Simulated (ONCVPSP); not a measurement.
# An ONCV potential for iron, from input to tests

Task: generate the file, and judge it by its errors in other configurations, its logarithmic derivatives, its ghosts and its cutoff.

Method: ONCVPSP 4.0.1, PBEsol, scalar-relativistic.

### 1 The design

The settings as typed:

```
element                 : iron (Fe, Z = 26)
type                    : optimised norm-conserving Vanderbilt (ONCV)
frozen core             : [Ne]
valence charge          : 16
reference configuration : 3s2 3p6 3d6 4s2
partial waves           : 3s+4s: rc 1.10 bohr, ncon 5, nbas 8, qcut 9.8 1/bohr, 2 projectors; 3p: rc 1.35 bohr, ncon 4, nbas 7, qcut 8.7 1/bohr, 2 projectors, debl 1.4 Ha; 3d: rc 1.05 bohr, ncon 4, nbas 8, qcut 17.9 1/bohr, 2 projectors, debl 0.9 Ha
local potential         : polynomial inside 0.75 bohr (lpopt 5, dvloc0 4 Ha)
core correction         : not asked for
```

### 2 Generation

File Fe.dat:

```
# ATOM AND REFERENCE CONFIGURATION
# atsym  z   nc   nv     iexc    psfile
  Fe 26.00    3    4  -116133      upf
#
#   n    l    f
    1    0    2.00
    2    0    2.00
    2    1    6.00
    3    0    2.00
    3    1    6.00
    3    2    6.00
    4    0    2.00
#
# PSEUDOPOTENTIAL AND OPTIMIZATION
# lmax
    2
#
#   l,   rc,      ep,       ncon, nbas, qcut
    0    1.10    0.00    5    8    9.80
    1    1.35    0.00    4    7    8.70
    2    1.05    0.00    4    8   17.90
#
# LOCAL POTENTIAL
# lloc, lpopt,  rc(5),   dvloc0
    4    5    0.75    4.00
#
# VANDERBILT-KLEINMAN-BYLANDER PROJECTORs
# l, nproj, debl
    0    2    2.40
    1    2    1.40
    2    2    0.90
#
# MODEL CORE CHARGE
# icmod, fcfact, rcfact
    0    0.00    0.00
#
# LOG DERIVATIVE ANALYSIS
# epsh1, epsh2, depsh
   -5.00    5.00    0.04
#
# OUTPUT GRID
# rlmax, drl
    6.00    0.01
#
# TEST CONFIGURATIONS
# ncnf
    4
# nvcnf
#   n    l    f
    4
    3    0    2.00
    3    1    6.00
    3    2    6.00
    4    0    1.00
#
    4
    3    0    2.00
    3    1    6.00
    3    2    6.00
    4    0    0.00
#
    4
    3    0    2.00
    3    1    6.00
    3    2    5.00
    4    0    0.00
#
    4
    3    0    2.00
    3    1    6.00
    3    2    6.00
    4    0    1.50
#
```

Launch:

```bash
$ oncvpsp.x < Fe.dat > Fe.out
```

Output in Fe.out (without the consistency checks and plot data):

```text
ONCVPSP  (Optimized Norm-Conservinng Vanderbilt PSeudopotential)
scalar-relativistic version 4.0.1

#   n    l    f        energy (Ha)
    1    0    2.00    -2.5693999E+02
    2    0    2.00    -3.0091854E+01
    2    1    6.00    -2.5650822E+01
    3    0    2.00    -3.4458496E+00
    3    1    6.00    -2.2021766E+00
    3    2    6.00    -2.7670153E-01
    4    0    2.00    -1.9517115E-01

Reference configufation results
  iterations    30
  all-electron total energy (Ha)   -1.27126255D+03

Begin loop to  construct optimized pseudo wave functions
and semi-local pseudopoentials for all angular momenta

Calculating optimized projector #   1

 for l=   0

    Fraction of norm inside rc  0.842218
    Optimizing pswf for qcut=   9.82 a_B^-1,  ecut=  48.17 Ha
    Residual kinetic energy error=  6.24D-04 Ha

    Energy error per electron        Cutoff
         Ha          eV             Ha
         0.01000     0.27211       36.11
         0.00100     0.02721       45.83
         0.00010     0.00272      118.40
         0.00001     0.00027      143.89

Calculating optimized projector #   2

 for l=   0

    Fraction of norm inside rc  0.029433
    Optimizing pswf for qcut=   9.82 a_B^-1,  ecut=  48.17 Ha
    Residual kinetic energy error=  8.90D-05 Ha

    Energy error per electron        Cutoff
         Ha          eV             Ha
         0.01000     0.27211       24.60
         0.00100     0.02721       37.77
         0.00010     0.00272       47.77
         0.00001     0.00027       85.64

WARNING wellstate: negative energy specified for n= 4 l=  1
WARNING scattering state with energy  0.25000000
WARNING will be used for the first projector

   Wellstate for l =  1  n =  4
     eigenvalue =   0.2500
     asymptotic potential =   0.7500
     half-point radius =  3.1893

Calculating optimized projector #   1

 for l=   1

    Fraction of norm inside rc  0.910066
    Optimizing pswf for qcut=   8.69 a_B^-1,  ecut=  37.75 Ha
    Residual kinetic energy error=  3.87D-05 Ha

    Energy error per electron        Cutoff
         Ha          eV             Ha
         0.01000     0.27211       24.78
         0.00100     0.02721       30.56
         0.00010     0.00272       35.53
         0.00001     0.00027       67.55

Calculating optimized projector #   2

 for l=   1

    Fraction of norm inside rc  0.060106
    Optimizing pswf for qcut=   8.69 a_B^-1,  ecut=  37.75 Ha
    Residual kinetic energy error=  1.07D-05 Ha

    Energy error per electron        Cutoff
         Ha          eV             Ha
         0.01000     0.27211       19.66
         0.00100     0.02721       27.07
         0.00010     0.00272       32.91
         0.00001     0.00027       38.23

   Wellstate for l =  2  n =  4
     eigenvalue =   0.6233
     asymptotic potential =   1.1233
     half-point radius =  3.9981

Calculating optimized projector #   1

 for l=   2

    Fraction of norm inside rc  0.553160
    Optimizing pswf for qcut=  17.89 a_B^-1,  ecut= 160.01 Ha
    Residual kinetic energy error=  1.40D-07 Ha

    Energy error per electron        Cutoff
         Ha          eV             Ha
         0.01000     0.27211       80.09
         0.00100     0.02721       99.59
         0.00010     0.00272      115.69
         0.00001     0.00027      129.21

Calculating optimized projector #   2

 for l=   2

    Fraction of norm inside rc  0.087165
    Optimizing pswf for qcut=  17.89 a_B^-1,  ecut= 160.01 Ha
    Residual kinetic energy error=  1.64D-09 Ha

    Energy error per electron        Cutoff
         Ha          eV             Ha
         0.01000     0.27211       66.88
         0.00100     0.02721       89.16
         0.00010     0.00272      107.50
         0.00001     0.00027      122.93

Construct Vanderbilt / Kleinmman-Bylander projectors

B matrix Hermiticity error, ll=   0
   1   2    3.1654E-04

  Orthonormal projector coefficients  2.1721E+01  2.8033E+00

B matrix Hermiticity error, ll=   1
   1   2    2.6449E-04

  Orthonormal projector coefficients  7.1913E+00  1.2198E+00

B matrix Hermiticity error, ll=   2
   1   2    8.7412E-05

  Orthonormal projector coefficients -1.4332E+01 -3.2812E+00

Pseudoatom total energy -123.166689

Diagnostic tests using Vanderbilt-Kleinman-Bylander pseudopotentials
  1 or more projectors used as specified by nproj input data

   l    rcore       rmatch      e in        delta e   norm test  slope test

   0   1.1053437   1.1389043  -3.4458496  -0.0000094   1.0001763   1.0001882
   0   1.1053437   1.1389043  -0.1951712   0.0000078   1.0000855   1.0000721

   1   1.3546549   1.3957852  -2.2021766   0.0000072   1.0001439   1.0001546
   1   1.3546549   1.3957852   0.2500000   0.0000437   1.0002884   1.0002884

   2   1.0536915   1.0856839  -0.2767015  -0.0000006   1.0001102   1.0001032
   2   1.0536915   1.0856839   0.6232985  -0.0000110   1.0002537   1.0002537

 Testing for bound ghosts
   n   l    E NL Schr. Eq   E Basis Diag.   E Cutoff

   1   0       -3.445859       -3.445805    215.27
   2   0       -0.195163        0.145638    215.27

   2   1       -2.202169       -2.202144    121.85

   3   2       -0.276702       -0.253178    309.84

 Testing for highly-localized positive-energy ghosts
       l    <radius>/rc     E Basis Diag.   E Cutoff

Test configuration 0

   n   l     f        eae           eps        diff
   1   0  2.0000 -256.93999139
   2   0  2.0000  -30.09185367
   2   1  6.0000  -25.65082166
   3   0  2.0000   -3.44584960   -3.44585898   -9.38D-06
   3   1  6.0000   -2.20217663   -2.20216939    7.25D-06
   3   2  6.0000   -0.27670153   -0.27670217   -6.37D-07
   4   0  2.0000   -0.19517115   -0.19516339    7.77D-06

    Total energies and differences
      AE_ref= -1.27126255D+03  AE_tst= -1.27126255D+03  dif=  0.00D+00
      PS_ref= -1.23166689D+02  PS_tst= -1.23166689D+02  dif=  1.99D-13
      PSP excitation error= -1.99D-13

Test configuration 1

   n   l     f        eae           eps        diff
   1   0  2.0000 -257.25570167
   2   0  2.0000  -30.40051449
   2   1  6.0000  -25.96007877
   3   0  2.0000   -3.75938055   -3.75925949    1.21D-04
   3   1  6.0000   -2.51620227   -2.51606073    1.42D-04
   3   2  6.0000   -0.58740719   -0.58746580   -5.86D-05
   4   0  1.0000   -0.45300999   -0.45297599    3.40D-05

    Total energies and differences
      AE_ref= -1.27126255D+03  AE_tst= -1.27094116D+03  dif=  3.21D-01
      PS_ref= -1.23166689D+02  PS_tst= -1.22845286D+02  dif=  3.21D-01
      PSP excitation error= -1.29D-05

Test configuration 2

   n   l     f        eae           eps        diff
   1   0  2.0000 -257.62357978
   2   0  2.0000  -30.75760549
   2   1  6.0000  -26.31807394
   3   0  2.0000   -4.12224129   -4.12194662    2.95D-04
   3   1  6.0000   -2.87930493   -2.87897642    3.29D-04
   3   2  6.0000   -0.94389686   -0.94405232   -1.55D-04

    Total energies and differences
      AE_ref= -1.27126255D+03  AE_tst= -1.27034890D+03  dif=  9.14D-01
      PS_ref= -1.23166689D+02  PS_tst= -1.22253031D+02  dif=  9.14D-01
      PSP excitation error= -6.31D-06

Test configuration 3

   n   l     f        eae           eps        diff
   1   0  2.0000 -258.33564413
   2   0  2.0000  -31.49281204
   2   1  6.0000  -27.05119419
   3   0  2.0000   -4.80932649   -4.80973859   -4.12D-04
   3   1  6.0000   -3.55721742   -3.55746776   -2.50D-04
   3   2  5.0000   -1.58674070   -1.58658210    1.59D-04

    Total energies and differences
      AE_ref= -1.27126255D+03  AE_tst= -1.26909254D+03  dif=  2.17D+00
      PS_ref= -1.23166689D+02  PS_tst= -1.20996573D+02  dif=  2.17D+00
      PSP excitation error= -9.77D-05

Test configuration 4

   n   l     f        eae           eps        diff
   1   0  2.0000 -257.09052646
   2   0  2.0000  -30.23933178
   2   1  6.0000  -25.79855845
   3   0  2.0000   -3.59562685   -3.59557733    4.95D-05
   3   1  6.0000   -2.35221085   -2.35214393    6.69D-05
   3   2  6.0000   -0.42543556   -0.42546122   -2.57D-05
   4   0  1.5000   -0.32009245   -0.32007470    1.77D-05

    Total energies and differences
      AE_ref= -1.27126255D+03  AE_tst= -1.27113414D+03  dif=  1.28D-01
      PS_ref= -1.23166689D+02  PS_tst= -1.23038272D+02  dif=  1.28D-01
      PSP excitation error= -6.97D-06
```

Run time: 4 s. Hardware: 1 thread, shared host.

The projector energies used in the p channel were -2.202, 0.250 Ha; the program set a typed value aside.

Partial waves on a coarse radial grid (AE all-electron, PS pseudo):

| r (bohr) | 3p AE | 3p PS |
| --- | --- | --- |
| 0.068 | -0.3801 | 0.0288 |
| 0.135 | -0.6075 | 0.1100 |
| 0.202 | -0.4798 | 0.2348 |
| 0.270 | -0.1530 | 0.3921 |
| 0.338 | 0.2219 | 0.5639 |
| 0.405 | 0.5541 | 0.7309 |
| 0.473 | 0.8182 | 0.8831 |
| 0.540 | 0.9985 | 1.0045 |
| 0.608 | 1.1083 | 1.0916 |
| 0.675 | 1.1567 | 1.1389 |
| 0.742 | 1.1600 | 1.1496 |
| 0.810 | 1.1298 | 1.1276 |
| 0.878 | 1.0770 | 1.0800 |
| 0.945 | 1.0110 | 1.0156 |
| 1.013 | 0.9364 | 0.9402 |
| 1.080 | 0.8599 | 0.8620 |
| 1.148 | 0.7824 | 0.7832 |
| 1.215 | 0.7083 | 0.7085 |
| 1.283 | 0.6370 | 0.6369 |
| 1.350 | 0.5713 | 0.5712 |
| 1.418 | 0.5096 | 0.5095 |
| 1.485 | 0.4540 | 0.4539 |
| 1.553 | 0.4027 | 0.4026 |
| 1.620 | 0.3571 | 0.3571 |
| 1.688 | 0.3154 | 0.3154 |
| 1.755 | 0.2787 | 0.2787 |

### 3 Transferability, from the output's test configurations

The tests as a table, with energies relative to 3s2 3p6 3d6 4s2.

| valence configuration | charge | ΔE all-electron (eV) | error AE − PS (meV) |
| --- | --- | --- | --- |
| 3s2 3p6 3d6 4s1 | +1 | 8.745 | -0.4 |
| 3s2 3p6 3d6 4s0 | +2 | 24.862 | -0.2 |
| 3s2 3p6 3d5 4s0 | +3 | 59.049 | -2.7 |
| 3s2 3p6 3d6 4s1.5 | +0.5 | 3.494 | -0.2 |

### 4 Scattering by logarithmic derivatives

Taken from the files of the generation run. The phase is arctan(r·R′/R) of the radial function R, unwrapped, with energies in Ha. A pole is an energy at which the radial function vanishes at the test radius. The pseudo phase is shifted by a multiple of π to meet the all-electron one at the reference energy. Levels narrower than the energy grid can be missing from the poles. The last column is the largest difference on the grid between −0.5 and +0.5 Ha.

| channel | radius (bohr) | reference (Ha) | poles AE | poles PS | window around the reference with phases within 0.05 rad (Ha) | largest difference near zero (rad) |
| --- | --- | --- | --- | --- | --- | --- |
| s | 1.12 | -0.20 | -1.58 | -1.58 | the whole range | 0.000 |
| p | 1.37 | -2.20 | -1.49 | -1.49 | the whole range | 0.000 |
| d | 1.07 | -0.28 | 2.00 | 2.00 | the whole range | 0.000 |

Phases (rad) along the scan:

| E (Ha) | s AE | s PS | p AE | p PS |
| --- | --- | --- | --- | --- |
| -4.96 | -0.157 | -0.157 | 1.155 | 1.155 |
| -4.48 | -0.661 | -0.661 | 1.085 | 1.085 |
| -4.00 | -1.010 | -1.010 | 0.968 | 0.968 |
| -3.52 | -1.222 | -1.222 | 0.723 | 0.723 |
| -3.04 | -1.356 | -1.356 | 0.077 | 0.077 |
| -2.56 | -1.447 | -1.447 | -0.906 | -0.906 |
| -2.08 | -1.515 | -1.515 | -1.352 | -1.352 |
| -1.60 | -1.568 | -1.568 | -1.542 | -1.542 |
| -1.12 | -1.613 | -1.613 | -1.653 | -1.653 |
| -0.64 | -1.653 | -1.653 | -1.736 | -1.736 |
| -0.16 | -1.690 | -1.690 | -1.812 | -1.812 |
| 0.32 | -1.726 | -1.726 | -1.893 | -1.893 |
| 0.80 | -1.762 | -1.762 | -1.991 | -1.990 |
| 1.28 | -1.800 | -1.800 | -2.125 | -2.125 |
| 1.76 | -1.843 | -1.843 | -2.330 | -2.330 |
| 2.24 | -1.892 | -1.892 | -2.666 | -2.666 |
| 2.72 | -1.950 | -1.950 | -3.165 | -3.165 |
| 3.20 | -2.022 | -2.023 | -3.667 | -3.667 |
| 3.68 | -2.117 | -2.118 | -4.006 | -4.006 |
| 4.16 | -2.244 | -2.246 | -4.209 | -4.209 |
| 4.64 | -2.424 | -2.427 | -4.336 | -4.336 |

### 5 Convergence and ghost test

Read off the output, the cutoffs (Ha) at which the residual kinetic energy of the hardest occupied pseudo-wave falls to 1 and 0.1 mHa per electron: 100 Ha and 118 Ha.

The program's own ghost test: no bound ghost flagged; no localised positive-energy state flagged.

Cutoff (Ha) at which the first wave of each channel reaches a given error (Ha per electron):

| error | s | p | d |
| --- | --- | --- | --- |
| 1.0e-02 | 36.1 | 24.8 | 80.1 |
| 3.2e-03 | 41.3 | 27.8 | 90.2 |
| 1.0e-03 | 45.8 | 30.6 | 99.6 |
| 3.2e-04 | 69.0 | 33.1 | 107.6 |
| 1.0e-04 | 118.4 | 35.5 | 115.7 |
| 3.2e-05 | 133.2 | 39.5 | 122.3 |
| 1.0e-05 | 143.9 | 67.5 | 129.2 |

### 6 Results

```
                                                quantity                          value
  cutoffs for 1 and 0.1 mHa per electron, occupied waves              100 Ha and 118 Ha
                                            bound ghosts                     none found
                                          GHOST(+) flags             none at low energy
                            largest test error (AE − PS)  -2.7 meV, for 3s2 3p6 3d5 4s0
largest phase difference near zero energy, channels read                      0.000 rad
                 projector energies reset by the program            p: -2.202, 0.250 Ha
```

What this shows: The worst unpolarised test, 3s2 3p6 3d5 4s0, is off by 2.7 meV on 59.0 eV; by total energies transferability rates as very good. The potential is very hard: the looser tolerance needs 100 Ha. At the looser tolerance the 3d wave is the slowest; 3s needs 46 Ha. No bound ghost shows below the valence levels. Near zero energy the phases of the channels with partial waves agree within 0.001 rad. These are tests on the free atom; a crystal test is still owed.
